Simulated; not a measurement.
# NiS2 (2H monolayer type, one sheet): the dielectric function from several functionals, part 2 of 2

How does NiS2 (2H monolayer type, one sheet) absorb light if electrons and holes don't interact? The runs, in order: optics with PBE on 12×12×1; optics with r2SCAN on 12×12×1; optics with LDA on 12×12×1.

Plane waves, PAW; no local fields, no excitons; one sheet in a cell with vacuum, so ε is a mean over the cell's height; no spin polarisation. Earlier steps stand in the parts before.

**3. Optics, r2SCAN**

The input, input.yaml:

```yaml
crystal:
  lattice:
    - [3.5051572222, 0.0, 0.0]
    - [-1.7525786111, 3.0355551987, 0.0]
    - [0.0, 0.0, 29.7167319184]
  atoms:
    - { symbol: Ni, position: [0.3333333333, 0.6666666667, 0.3028596827] }
    - { symbol: S, position: [0.6666666667, 0.3333333333, 0.3384334795] }
    - { symbol: S, position: [0.6666666667, 0.3333333333, 0.2672858859] }
  periodic: [true, true, false]
kpoints:
  mp_grid: { grid: [12, 12, 1] }
hamiltonian:
  xc: r2scan
scf:
  occupations: { method: fermi_dirac, width: 0.02 }
output:
  optics: { e_range: [0, 12], de: 0.05, sigma: 0.1, bands: auto }
  write_density: true
  write_potential: true
  elf: true
  volumetric_format: npy
```

On the command line:

```console
dft run input.yaml --threads 4 --pin off --max-ram 5529MiB --backend cpu --events-out ev --progress --plain --runs-dir out
```

The log of the run:

```text
Warning: RAYON_NUM_THREADS=4 ignored (pool sized by the plan → 4); use --threads N
[... 2 set-up lines as earlier in the session ...]
Pseudopotential: Ni, paw, valence charge 18, recommended cutoff 500 eV (meta_gga), Ni.paw
Pseudopotential: S, paw, valence charge 6, recommended cutoff 500 eV (meta_gga), S.paw
Functional definition: r2SCAN
  parameter k0 = 0.174
  parameter k1 = 0.065
  parameter a1 = 4.9479
  exchange = r2scan_x(k0 = k0, k1 = k1, a1 = a1)
  correlation = r2scan_c
Crystal: 3 atoms, lattice volume = 316.189 Å³
Basis set: ecut = 500 eV, 8029 PW (Γ), exchange–correlation on 108×108×900 points (64 copies of the dense FFT grid, shifted against one another)
Bands: 19, of which v1, the nominal top of the filled ones, is band 15 counted from 1 (14 counted from 0)
[... 2 set-up lines as earlier in the session ...]
k-points: 19 of 144 (time reversal used)
[... 3 set-up lines as earlier in the session ...]
PAW frozen core: Ni, regenerated for the run's functional (the file was generated under x = pbe(κ = 0.804, μ = 0.2195149727645171), c = pbe(β = 0.06672455060314922))
PAW frozen core: S, regenerated for the run's functional (the file was generated under x = pbe(κ = 0.804, μ = 0.2195149727645171), c = pbe(β = 0.06672455060314922))
PAW one-centre angular grid: Ni, 590 points (default); XC on 160 Gauss nodes
PAW one-centre angular grid: S, 302 points (default); XC on 160 Gauss nodes
[... 2 set-up lines as earlier in the session ...]
Functional: x = r2scan, c = r2scan; τ floored in thin density (d = 2e-4 eV/Å³)
SCF iter   1: F=—  HF=-7657.189164 eV  |F-HF|=—  |Δ(HF+E_count)|=         —  Δρ=1.86e-2  dr2=9.53e-1  dr2_τ=8.17e-2  ethr=1.77e-3  ⟨swp⟩=14.3  Hψ=3115  notcnv=0
preconditioner: auto → LDOS  [insulator: Δε(μ)=0.064 eV  Ē_g=9.034 eV  σ=0.020 eV  W_gap=0.62  n_scr=16 (ndim 8)  ℏωp=9.8 eV  f_vac=0.807  D(μ)=1.76/eV (n_scr^D=8)  ε∞_Penn≈2.2  β→1.0]
SCF iter   2: F=—  HF=-7657.177628 eV  |F-HF|=—  |Δ(HF+E_count)|=   1.15e-2  Δρ=4.15e-3  dr2=6.35e-2  dr2_τ=2.91e-2  ethr=1.77e-3  ⟨swp⟩=3.1  Hψ=782  notcnv=0
SCF iter   3: F=—  HF=-7657.214570 eV  |F-HF|=—  |Δ(HF+E_count)|=   3.69e-2  Δρ=5.39e-3  dr2=8.11e-2  dr2_τ=1.11e-3  ethr=2.12e-4  ⟨swp⟩=4.2  Hψ=967  notcnv=0
SCF iter   4: F=—  HF=-7657.192868 eV  |F-HF|=—  |Δ(HF+E_count)|=   2.17e-2  Δρ=5.97e-4  dr2=5.82e-4  dr2_τ=2.07e-4  ethr=2.12e-4  ⟨swp⟩=3.0  Hψ=673  notcnv=0
SCF iter   5: F=—  HF=-7657.195125 eV  |F-HF|=—  |Δ(HF+E_count)|=   2.26e-3  Δρ=1.72e-4  dr2=9.09e-5  dr2_τ=4.73e-6  ethr=1.94e-6  ⟨swp⟩=3.5  Hψ=1130  notcnv=0
SCF iter   6: F=—  HF=-7657.195166 eV  |F-HF|=—  |Δ(HF+E_count)|=   4.09e-5  Δρ=2.10e-5  dr2=8.37e-7  dr2_τ=3.39e-8  ethr=3.03e-7  ⟨swp⟩=2.5  Hψ=632  notcnv=0
SCF iter   7: F=—  HF=-7657.195156 eV  |F-HF|=—  |Δ(HF+E_count)|=   1.01e-5  Δρ=1.71e-5  dr2=7.27e-7  dr2_τ=3.72e-9  ethr=2.79e-9  ⟨swp⟩=3.2  Hψ=878  notcnv=0
SCF iter   8: F=—  HF=-7657.195156 eV  |F-HF|=—  |Δ(HF+E_count)|=   7.15e-8  Δρ=3.96e-6  dr2=4.46e-8  dr2_τ=7.43e-10  ethr=2.42e-9  ⟨swp⟩=1.7  Hψ=430  notcnv=0
SCF iter   9: F=—  HF=-7657.195156 eV  |F-HF|=—  |Δ(HF+E_count)|=   2.50e-8  Δρ=5.43e-7  dr2=1.28e-9  dr2_τ=4.35e-11  ethr=1.49e-10  ⟨swp⟩=2.9  Hψ=682  notcnv=0
SCF iter  10: F=—  HF=-7657.195156 eV  |F-HF|=—  |Δ(HF+E_count)|=   4.52e-9  Δρ=3.27e-7  dr2=2.70e-10  dr2_τ=5.62e-12  ethr=4.26e-12  ⟨swp⟩=3.6  Hψ=873  notcnv=0
SCF iter  11: F=—  HF=-7657.195156 eV  |F-HF|=—  |Δ(HF+E_count)|=   2.26e-9  Δρ=9.94e-8  dr2=1.72e-11  dr2_τ=3.00e-13  ethr=1.00e-12  ⟨swp⟩=1.6  Hψ=418  notcnv=0
SCF iter  12: F=-7657.195156 eV  HF=-7657.195156 eV  |F-HF|=2.82e-11  |Δ(HF+E_count)|=  6.01e-10  Δρ=3.20e-8  dr2=2.28e-12  dr2_τ=3.82e-14  ethr=1.00e-12  ⟨swp⟩=6.4  Hψ=1297  notcnv=0
SCF 1 converged in 12 iterations: F = -7657.195156 eV  dr2 = 2.28e-12
NSCF: frozen V_eff on 19 k-points
Optics k sum: 0 of 19 k-points
[...]
WARN: The output density's exchange-correlation potential varies sharply where the density is thin. Do not read a vacuum level from v_tot or v_xc, or from such a field of the output density. On a cell that repeats whose density bears no net charge and no dipole along the vacuum's axis use v_es (v_loc + v_h of the components); under efield.dipole_correction with no amplitude use v_es + v_field, which holds any external_charges[].barrier, or the levels of the report's work_function block, which leave it out; under a non-zero efield.amplitude the vacuum is tilted and has no level; on a cell that repeats and bears such a dipole with no correction it is tilted too, and efield.dipole_correction with no amplitude gives each side of its ramp a level where efield: is served; in a cell that repeats whose density bears a net charge (total_charge, or a fill off its count) it is curved and has none; of a slab under crystal.periodic whose density bears no net charge use v_es, which has a level on each side, short of where the two are joined; of another it falls or rises all the way out and has none; of a slab beside external_charges read slab_vacuum_level instead, which it has where they leave it neutral. The grid or the basis barely resolves most such structure, and the values can differ between equally converged runs; as a rule a tighter scf.convergence.dr2_threshold does not remove it. Where the density itself ripples (under the LDA too) a higher basis.ecutwfc lessens it. The files hold the spikes' plane waves up to the density's cutoff. Files: v_tot_of_output_density and the like, and their columns of v_z.tsv (output.write_potential); v_xc_of_output_density and the like, and their columns of v_comp_z.tsv (output.write_potential_components). Measured: with its Gaussian average of σ = 0.25 Å subtracted twice, the exchange-correlation potential is over 0.1 eV at 9111 of the grid points where the equally averaged density (valence and model cores) is under 1e-3 e/Å³, and 0.339 eV at the most among them, at an averaged density of 7.6e-9 e/Å³. The input density's (outcome.potential() and, of a run that writes arrays, v_tot and v_xc) is over 0.1 eV, so measured, at 1611 points of its own thin density, 0.297 eV at the most. See output.write_potential in the manual, Limitations
WARN: output.optics: on 3 of the rows wanted, those up to 25.942 eV, the energy-loss function is not bounded in the bands left out, and is left empty along some axis. In full: what the bands over the 160 summed would add to eps1, eps2 and the energy-loss function is held between a lower and an upper bound (5 Lanczos steps). eps1, eps2 and their loss function (loss_summed_bands) are given on every row as the summed bands alone make them. Along an axis, on a row where the two bounds hold the loss function to about 1 % of the greater of itself and 0.5 % of |1/eps|, its cell (loss_completed) is given, with the completed eps1 and eps2 that it is formed of (a cell that is left empty reads nan in the table and null in the record). The two bounds hold it so along every axis on 237 of the 240 rows up to 12.000 eV; on the other 3, the lowest at 0.050 eV, those cells are left empty along some axis; the steps ended with no row wanted left that a further step could bound, as where the summed bands' own error is too great, or, of a sum inside the cells of its k-points, where these part, or are assumed to part, too far in what the bands left out add (a denser output.optics.nscf_kmesh narrows that). The run works to bound the rows up to 25.942 eV and no higher ones: a peak of the loss function over that energy may be left empty with no warning. To have the run work for it, set output.optics.bands.spectra_wanted_up_to to a higher energy. perfect_screening_sum, loss_f_sum_n_eff and, beside carriers, perfect_screening_limit are those of loss_summed_bands: over the bounded function the two sums would run over rows that are not all bounded, and lack what the bands left out lay past the top of the energy grid. Bounded is said of the bands left out alone, which are those that the basis at basis.ecutwfc holds: it says nothing of that cutoff, of the k-point mesh, of what the sum inside its cells errs by (eps2_relative_error), of the factors of all_electron_strengths, nor of how far the SCF is converged. The bands left out are taken at the k-points, and what their mean over the points' cells stands off that by is in neither bound: the run's estimate of it, which the test of a row counts in, is 0.05 % of |eps| at the most among the values given; where the mean stood off by over 0.5 % the points' spread read 0.1 to 3 times that
SCF converged after 12 iterations
Free energy (F): -7657.195156 eV
Harris-Foulkes:  -7657.195156 eV  (|F-HF|=2.82e-11)
Internal energy: -7657.194370 eV  (E = F + TS)
E sigma→0 (E₀):  -7657.194763 eV
Entropy (-TS):   -0.000786 eV (-0.262 meV/atom)
Fermi energy:    -3.762708 eV
--- Per-component energies (eV) ---
  E_band       = -860.701305
  E_kinetic    = 496.357100
  E_local      = -54608.186054  (includes V_loc(G=0)·N_el)
  E_nonlocal   = 703.061706
  E_hartree    = 26706.738000
  E_xc         = -260.718167
  E_vxc        = -304.518205  (∫ρ·V_xc dr)
  E_paw        = -2867.588122  (= ΣΔE_a)
  E_vpaw       = -578.810717  (= ΣTr[D̂ρ^β])
  E_aug_tail   = 0.000231  (compensation charges beyond the density's cutoff)
  E_vtau       = 17.918465  (kinetic-family band-sum trace: ∫τ·v_τ [+ j·A + Jᵃ·Aᵃ] dr)
  E_ewald      = 22173.660537
  E_core_change = -0.519602  (= ΣΔE_core)
  E_smearing   = -0.000786  (= −TS)
  E_closure    = -0.000000  (closes the sum)
  Σ components = -7657.195156   (vs F -7657.195156, Δ=0.00e0)
--- Band table (eV; the first three rows and the last of 19) ---
  k-point 0: bands = ["-111.3078", "-70.6386", "-70.0628", "-70.0628", "-22.0063", "-17.3191", "-10.9516", "-9.6175", "-9.6175", "-7.4100", "-7.4100", "-5.9279", "-3.9223", "-3.9223", "-3.6482", "-3.6482", "-3.5058", "-1.2887", "-0.0508"]
  k-point 1: bands = ["-111.3078", "-70.6386", "-70.0630", "-70.0629", "-21.9557", "-17.2755", "-10.9184", "-9.7606", "-9.5943", "-7.4702", "-7.4699", "-5.9674", "-4.2316", "-4.0713", "-3.9615", "-3.6037", "-3.3422", "-0.8548", "0.0576"]
  k-point 2: bands = ["-111.3078", "-70.6385", "-70.0636", "-70.0630", "-21.8133", "-17.1521", "-10.8667", "-10.0969", "-9.5287", "-7.6560", "-7.6246", "-6.0958", "-4.7883", "-4.5307", "-4.4390", "-3.4920", "-3.0509", "-0.0967", "0.3710"]
  k-point 18: bands = ["-111.3077", "-70.6382", "-70.0655", "-70.0648", "-21.0328", "-16.4553", "-11.2420", "-10.7025", "-9.8244", "-9.1334", "-7.6947", "-6.7235", "-6.5788", "-6.1713", "-5.3745", "-3.7496", "-1.5323", "1.8713", "2.4469"]
  the weakly bound empty levels are not read free of the cell's end (no_gap_told)
```

Wall time 3.5 min (4 threads of Arm Neoverse V2, shared host); peak memory 2.3 GiB.

From the head of optics.tsv:

```
# eps2_relative_error = 0.0005
# drude_weight_relative_error = 0.0079
# drude_damping_ev = 0e0
# drude_plasma_energy_squared_ev2(xx yy zz xy xz yz) = 0.216058 0.216058 0.000000 0.000000 0.000000 0.000000
# drude_plasma_energy_ev(xx yy zz) = 0.464820 0.464820 0.000000
# f_sum_n_eff(xx yy zz) = 16.314299 16.314299 16.520719 of n_electrons = 30.000000
# n_bands = 160
# n_bands_set_by = photon_energy
# valid_up_to_ev = 36.041692
```

The dielectric function from optics.tsv (yy equals xx), one row in 8 (narrow peaks fall between the rows):

```csv
E (eV),ε₂ xx,ε₂ zz,ε₁ xx,ε₁ zz
0.05,1.89,0.00,-74.20,2.02
0.45,3.98,0.13,2.38,1.98
0.85,2.48,0.14,2.48,1.93
1.25,2.12,0.16,2.49,1.91
1.65,2.21,0.25,2.49,1.90
2.05,2.90,0.18,2.36,1.80
2.45,3.42,0.18,-1.69,1.83
2.85,0.22,0.18,0.32,1.81
3.25,0.15,0.14,1.11,1.84
3.65,0.22,0.17,1.86,1.91
4.05,1.57,0.10,2.05,1.88
4.45,1.07,0.09,0.54,1.98
4.85,0.48,0.08,0.98,2.13
5.25,0.51,0.02,1.44,2.37
5.65,1.14,0.07,1.30,2.93
6.05,0.56,4.79,1.07,3.22
6.45,0.38,0.73,1.46,1.95
6.85,1.19,0.58,1.08,1.97
7.25,0.73,0.50,0.83,2.68
7.65,0.44,2.21,0.91,3.38
8.05,0.37,4.00,1.10,2.82
8.45,0.44,1.10,1.31,-2.24
8.85,0.46,0.57,1.38,0.28
9.25,0.79,1.01,1.88,0.84
9.65,1.48,0.66,1.16,0.93
10.05,0.88,1.51,0.68,0.82
10.45,0.59,1.33,0.81,0.25
10.85,0.54,0.79,0.94,0.25
11.25,0.91,0.55,1.27,0.31
11.65,0.65,0.45,0.41,0.45
```

Tallest peaks of ε₂ (mean of the periodic axes): 6.4 at 0.20 eV, 4.7 at 2.35 eV, 2.0 at 4.25 eV.

**4. Optics, LDA**

input.yaml, as its differences from that of step 3:

```diff
@@ -13,3 +13,3 @@
 hamiltonian:
-  xc: r2scan
+  xc: lda
 scf:
@@ -18,5 +18 @@
   optics: { e_range: [0, 12], de: 0.05, sigma: 0.1, bands: auto }
-  write_density: true
-  write_potential: true
-  elf: true
-  volumetric_format: npy
```

On the command line:

```console
dft run input.yaml --threads 4 --pin off --max-ram 5529MiB --backend cpu --events-out ev --progress --plain --runs-dir out
```

The log of the run:

```text
Warning: RAYON_NUM_THREADS=4 ignored (pool sized by the plan → 4); use --threads N
[... 4 set-up lines as earlier in the session ...]
Functional definition: SPW92
  exchange = slater_x
  correlation = pw_c
Crystal: 3 atoms, lattice volume = 316.189 Å³
Basis set: ecut = 420 eV, 6153 PW (Γ)
Bands: 19, of which v1, the nominal top of the filled ones, is band 15 counted from 1 (14 counted from 0)
[... 2 set-up lines as earlier in the session ...]
k-points: 19 of 144 (time reversal used)
[... 3 set-up lines as earlier in the session ...]
PAW frozen core: Ni, regenerated for the run's functional, and the local potential with it (the file was generated under x = pbe(κ = 0.804, μ = 0.2195149727645171), c = pbe(β = 0.06672455060314922))
PAW frozen core: S, regenerated for the run's functional, and the local potential with it (the file was generated under x = pbe(κ = 0.804, μ = 0.2195149727645171), c = pbe(β = 0.06672455060314922))
[... 4 set-up lines as earlier in the session ...]
Functional: x = slater, c = lda
SCF iter   1: F=—  HF=-7512.681933 eV  |F-HF|=—  |Δ(HF+E_count)|=         —  Δρ=1.06e-2  dr2=4.32e-1  ethr=1.77e-3  ⟨swp⟩=14.7  Hψ=3141  notcnv=0
preconditioner: auto → LDOS  [insulator: Δε(μ)=0.054 eV  Ē_g=8.436 eV  σ=0.020 eV  W_gap=0.55  n_scr=16 (ndim 8)  ℏωp=9.8 eV  f_vac=0.807  D(μ)=2.09/eV (n_scr^D=10)  ε∞_Penn≈2.3  β→1.0]
SCF iter   2: F=—  HF=-7512.624902 eV  |F-HF|=—  |Δ(HF+E_count)|=   5.70e-2  Δρ=5.82e-3  dr2=8.45e-2  ethr=1.44e-3  ⟨swp⟩=2.4  Hψ=594  notcnv=0
SCF iter   3: F=—  HF=-7512.636446 eV  |F-HF|=—  |Δ(HF+E_count)|=   1.15e-2  Δρ=4.74e-3  dr2=4.56e-2  ethr=2.82e-4  ⟨swp⟩=3.7  Hψ=785  notcnv=0
SCF iter   4: F=—  HF=-7512.632325 eV  |F-HF|=—  |Δ(HF+E_count)|=   4.12e-3  Δρ=1.07e-3  dr2=2.62e-3  ethr=1.52e-4  ⟨swp⟩=3.1  Hψ=594  notcnv=0
SCF iter   5: F=—  HF=-7512.632313 eV  |F-HF|=—  |Δ(HF+E_count)|=   1.19e-5  Δρ=3.40e-4  dr2=2.78e-4  ethr=8.74e-6  ⟨swp⟩=2.5  Hψ=763  notcnv=0
SCF iter   6: F=—  HF=-7512.632413 eV  |F-HF|=—  |Δ(HF+E_count)|=   9.96e-5  Δρ=4.22e-5  dr2=9.36e-6  ethr=9.28e-7  ⟨swp⟩=2.3  Hψ=661  notcnv=0
SCF iter   7: F=—  HF=-7512.632405 eV  |F-HF|=—  |Δ(HF+E_count)|=   7.19e-6  Δρ=5.93e-5  dr2=6.30e-6  ethr=3.12e-8  ⟨swp⟩=3.1  Hψ=788  notcnv=0
SCF iter   8: F=—  HF=-7512.632409 eV  |F-HF|=—  |Δ(HF+E_count)|=   3.17e-6  Δρ=4.43e-6  dr2=6.87e-8  ethr=2.10e-8  ⟨swp⟩=2.8  Hψ=605  notcnv=0
SCF iter   9: F=—  HF=-7512.632396 eV  |F-HF|=—  |Δ(HF+E_count)|=   1.23e-5  Δρ=8.31e-7  dr2=8.79e-10  ethr=2.29e-10  ⟨swp⟩=2.8  Hψ=729  notcnv=0
SCF iter  10: F=—  HF=-7512.632396 eV  |F-HF|=—  |Δ(HF+E_count)|=   4.47e-9  Δρ=1.85e-7  dr2=2.35e-10  ethr=2.93e-12  ⟨swp⟩=3.5  Hψ=872  notcnv=0
SCF iter  11: F=-7512.632396 eV  HF=-7512.632396 eV  |F-HF|=5.46e-12  |Δ(HF+E_count)|=  1.18e-10  Δρ=5.51e-8  dr2=5.29e-12  ethr=1.00e-12  ⟨swp⟩=4.3  Hψ=1688  notcnv=0
SCF 1 converged in 11 iterations: F = -7512.632396 eV  dr2 = 5.29e-12
NSCF: frozen V_eff on 19 k-points
Optics k sum: 0 of 19 k-points
[...]
WARN: output.optics: on 3 of the rows wanted, those up to 25.942 eV, the energy-loss function is not bounded in the bands left out, and is left empty along some axis. In full: what the bands over the 160 summed would add to eps1, eps2 and the energy-loss function is held between a lower and an upper bound (5 Lanczos steps). eps1, eps2 and their loss function (loss_summed_bands) are given on every row as the summed bands alone make them. Along an axis, on a row where the two bounds hold the loss function to about 1 % of the greater of itself and 0.5 % of |1/eps|, its cell (loss_completed) is given, with the completed eps1 and eps2 that it is formed of (a cell that is left empty reads nan in the table and null in the record). The two bounds hold it so along every axis on 237 of the 240 rows up to 12.000 eV; on the other 3, the lowest at 0.050 eV, those cells are left empty along some axis; the steps ended with no row wanted left that a further step could bound, as where the summed bands' own error is too great, or, of a sum inside the cells of its k-points, where these part, or are assumed to part, too far in what the bands left out add (a denser output.optics.nscf_kmesh narrows that). The run works to bound the rows up to 25.942 eV and no higher ones: a peak of the loss function over that energy may be left empty with no warning. To have the run work for it, set output.optics.bands.spectra_wanted_up_to to a higher energy. perfect_screening_sum, loss_f_sum_n_eff and, beside carriers, perfect_screening_limit are those of loss_summed_bands: over the bounded function the two sums would run over rows that are not all bounded, and lack what the bands left out lay past the top of the energy grid. Bounded is said of the bands left out alone, which are those that the basis at basis.ecutwfc holds: it says nothing of that cutoff, of the k-point mesh, of what the sum inside its cells errs by (eps2_relative_error), of the factors of all_electron_strengths, nor of how far the SCF is converged. The bands left out are taken at the k-points, and what their mean over the points' cells stands off that by is in neither bound: the run's estimate of it, which the test of a row counts in, is 0.05 % of |eps| at the most among the values given; where the mean stood off by over 0.5 % the points' spread read 0.1 to 3 times that
SCF converged after 11 iterations
Free energy (F): -7512.632396 eV
Harris-Foulkes:  -7512.632396 eV  (|F-HF|=5.46e-12)
Internal energy: -7512.630730 eV  (E = F + TS)
E sigma→0 (E₀):  -7512.631563 eV
Entropy (-TS):   -0.001666 eV (-0.555 meV/atom)
Fermi energy:    -3.970453 eV
--- Per-component energies (eV) ---
  E_band       = -833.612953
  E_kinetic    = 498.409165
  E_local      = -54607.683745  (includes V_loc(G=0)·N_el)
  E_nonlocal   = 702.611010
  E_hartree    = 26699.748395
  E_xc         = -275.931244
  E_vxc        = -283.508240  (∫ρ·V_xc dr)
  E_paw        = -2704.185795  (= ΣΔE_a)
  E_vpaw       = -542.938348  (= ΣTr[D̂ρ^β])
  E_aug_tail   = 0.000431  (compensation charges beyond the density's cutoff)
  E_ewald      = 22173.660537
  E_core_change = 0.740516  (= ΣΔE_core)
  E_smearing   = -0.001666  (= −TS)
  E_closure    = -0.000000  (closes the sum)
  Σ components = -7512.632396   (vs F -7512.632396, Δ=0.00e0)
--- Band table (eV; the first three rows and the last of 19) ---
  k-point 0: bands = ["-106.9357", "-68.1610", "-67.5973", "-67.5973", "-21.2543", "-16.7724", "-10.7293", "-9.4491", "-9.4491", "-7.4943", "-7.4943", "-5.7528", "-3.9594", "-3.9594", "-3.8267", "-3.7835", "-3.7835", "-1.9702", "-0.4018"]
  k-point 1: bands = ["-106.9357", "-68.1610", "-67.5975", "-67.5974", "-21.2045", "-16.7307", "-10.6969", "-9.5955", "-9.4254", "-7.5485", "-7.5462", "-5.7945", "-4.2854", "-4.1078", "-4.1025", "-3.7440", "-3.6734", "-1.5162", "-0.3039"]
  k-point 2: bands = ["-106.9357", "-68.1609", "-67.5981", "-67.5975", "-21.0642", "-16.6125", "-10.6521", "-9.9311", "-9.3584", "-7.7072", "-7.6891", "-5.9331", "-4.8291", "-4.6741", "-4.4724", "-3.6446", "-3.4096", "-0.7411", "-0.0328"]
  k-point 18: bands = ["-106.9356", "-68.1606", "-67.6000", "-67.5994", "-20.2923", "-15.9435", "-11.0596", "-10.5416", "-9.6166", "-9.1041", "-7.6273", "-6.6037", "-6.5370", "-6.3608", "-5.3930", "-3.9859", "-1.9211", "1.2434", "1.8377"]
  the weakly bound empty levels are not read free of the cell's end (no_gap_told)
```

Wall time 2.3 min (4 threads of Arm Neoverse V2, shared host); peak memory 1.6 GiB.

optics.tsv begins:

```
# eps2_relative_error = 0.0004
# drude_weight_relative_error = 0.0030
# drude_damping_ev = 0e0
# drude_plasma_energy_squared_ev2(xx yy zz xy xz yz) = 0.414084 0.414084 0.000000 0.000000 0.000000 0.000000
# drude_plasma_energy_ev(xx yy zz) = 0.643494 0.643494 0.000000
# f_sum_n_eff(xx yy zz) = 15.690853 15.690853 15.813723 of n_electrons = 30.000000
# n_bands = 160
# n_bands_set_by = photon_energy
# valid_up_to_ev = 35.140126
```

The dielectric function from optics.tsv (yy equals xx), one row in 15 (narrow peaks fall between the rows):

```csv
E (eV),ε₂ xx,ε₂ zz,ε₁ xx,ε₁ zz
0.05,2.32,0.02,-154.79,2.20
0.80,2.66,0.17,2.30,2.04
1.55,2.20,0.32,2.60,1.94
2.30,4.94,0.25,0.27,1.81
3.05,0.16,0.14,0.92,1.91
3.80,1.60,0.10,2.21,1.98
4.55,0.73,0.04,1.03,2.24
5.30,0.86,0.08,0.77,3.08
6.05,0.76,0.94,1.82,2.07
6.80,0.71,0.77,0.82,3.10
7.55,0.54,5.66,1.16,2.26
8.30,0.50,0.66,1.48,0.39
9.05,1.22,0.68,0.57,0.72
9.80,0.65,1.17,0.77,0.17
10.55,1.22,0.60,1.00,0.12
11.30,0.53,0.42,0.75,0.52
```

Tallest peaks of ε₂ (mean of the periodic axes): 5.4 at 0.30 eV, 4.9 at 2.30 eV, 1.9 at 4.05 eV. The bands are partly filled, so the low end hangs on the mesh and the damping.

**5. The levels side by side**

```tsv
level	mesh	tallest peak of ε₂	time
PBE	12×12×1	6.0 at 0.25 eV	2.4 min
r2SCAN	12×12×1	6.4 at 0.20 eV	3.5 min
LDA	12×12×1	5.4 at 0.30 eV	2.3 min
```

**6. What came out**

What follows sums up all 2 parts.

| quantity | value |
| --- | --- |
| tallest peak of ε₂, PBE | 6.0 at 0.25 eV |
| tallest peak of ε₂, r2SCAN | 6.4 at 0.20 eV |
| tallest peak of ε₂, LDA | 5.4 at 0.30 eV |

What this shows: The bands overlap (by 0.1 to 0.2 eV on the mesh), so no ε∞ is quoted there; free carriers add a Drude term, which without damping shows in ε₁ alone. For such bands the peaks and the Drude weight on a 12×12×1 mesh aren't converged. A sheet's ε refers to the whole height of the cell: in the plane ε − 1 falls as one over that height.
